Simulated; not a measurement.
# TaGe3: what a guessed cell relaxes into

Aim: relax a trial structure of TaGe3 and see where it ends.

Method: DFT PBE, scalar-relativistic, plane waves, PAW.

**1. Starting point**

The structure is cubic, space group Pm-3m (No. 221). The conventional cell has a = 5.527 Å, b = 5.527 Å, c = 5.527 Å, α = 90.00°, β = 90.00°, γ = 90.00°. Ta (site symmetry m-3m) has 24 Ge at 4.02 Å as nearest neighbours. Around Ta (site symmetry m-3m) lie 6 Ge at 1.83 Å. Ge (site symmetry 4mm) is surrounded by 1 Ta at 1.83 Å and 1 Ge at 1.86 Å.

As a file:

```
CELL_PARAMETERS angstrom
5.52698 0.00000 0.00000
0.00000 5.52698 0.00000
0.00000 0.00000 5.52698
ATOMIC_POSITIONS crystal
Ta 0.00000 0.00000 0.00000
Ta 0.50000 0.50000 0.50000
Ge 0.83193 0.50000 0.50000
Ge 0.16807 0.50000 0.50000
Ge 0.50000 0.83193 0.50000
Ge 0.50000 0.16807 0.50000
Ge 0.50000 0.50000 0.83193
Ge 0.50000 0.50000 0.16807
```

Recipe of the guess: random cell by space group and Wyckoff sites (Pm-3m, No. 221). Its size is a rough estimate.

**2. The guess as it stands, on a coarse mesh**

Input file input.yaml:

```yaml
crystal:
  lattice:
    - [5.5269777, 0.0, 0.0]
    - [0.0, 5.5269777, 0.0]
    - [0.0, 0.0, 5.5269777]
  atoms:
    - { symbol: Ta, position: [0.0, 0.0, 0.0] }
    - { symbol: Ta, position: [0.5, 0.5, 0.5] }
    - { symbol: Ge, position: [0.83192565, 0.5, 0.5] }
    - { symbol: Ge, position: [0.16807435, 0.5, 0.5] }
    - { symbol: Ge, position: [0.5, 0.83192565, 0.5] }
    - { symbol: Ge, position: [0.5, 0.16807435, 0.5] }
    - { symbol: Ge, position: [0.5, 0.5, 0.83192565] }
    - { symbol: Ge, position: [0.5, 0.5, 0.16807435] }
basis:
  ecutwfc: 420
kpoints:
  mp_grid: { grid: [4, 4, 4] }
hamiltonian:
  xc: pbe
scf:
  occupations: { method: gaussian, width: 0.1 }
  lower_state_search: "off"
output:
  forces: true
  stress: true
  eigenvalues: true
```

The run is started by

```console
$ dft run input.yaml --threads 1 --pin off --max-ram 2560MiB --backend cpu --events-out ev --progress --plain --runs-dir out
```

Log, cut to the lines that bear on the results:

```text
[...]
SCF converged after 8 iterations
Free energy (F): -45577.912107 eV
[...]
E sigma→0 (E₀):  -45577.883314 eV
Entropy (-TS):   -0.057587 eV (-7.198 meV/atom)
Fermi energy:    11.002019 eV
[...]
--- Forces (eV/Å), atoms counted from 1 ---
  atom   1  Ta    -0.00000000     0.00000000     0.00000000
  atom   2  Ta     0.00000000    -0.00000000     0.00000000
  atom   3  Ge    12.36902775     0.00000000     0.00000000
  atom   4  Ge   -12.36902775    -0.00000000     0.00000000
  atom   5  Ge    -0.00000000    12.36902775     0.00000000
  atom   6  Ge     0.00000000   -12.36902775     0.00000000
  atom   7  Ge     0.00000000     0.00000000    12.36902775
  atom   8  Ge     0.00000000    -0.00000000   -12.36902775
[...]
--- Stress (GPa, compression-positive) ---
      117.168846       0.000000       0.000000
        0.000000     117.168846       0.000000
        0.000000       0.000000     117.168846
  P = ⅓ Tr σ = 117.1688 GPa (1171.688 kbar)
--- Band table (eV; the first three rows and the last of 10) ---
[...]
```

Wall time 4 s (1 thread of Intel Xeon 6975P-C (Granite Rapids), shared host); peak memory 0.51 GiB.

From the probe: pressure 117.2 GPa, largest force 12.37 eV/Å, gap on this mesh none (metal). A guess like this is first relaxed loosely on the coarse mesh.

(Part 1 of 4 ends here.)
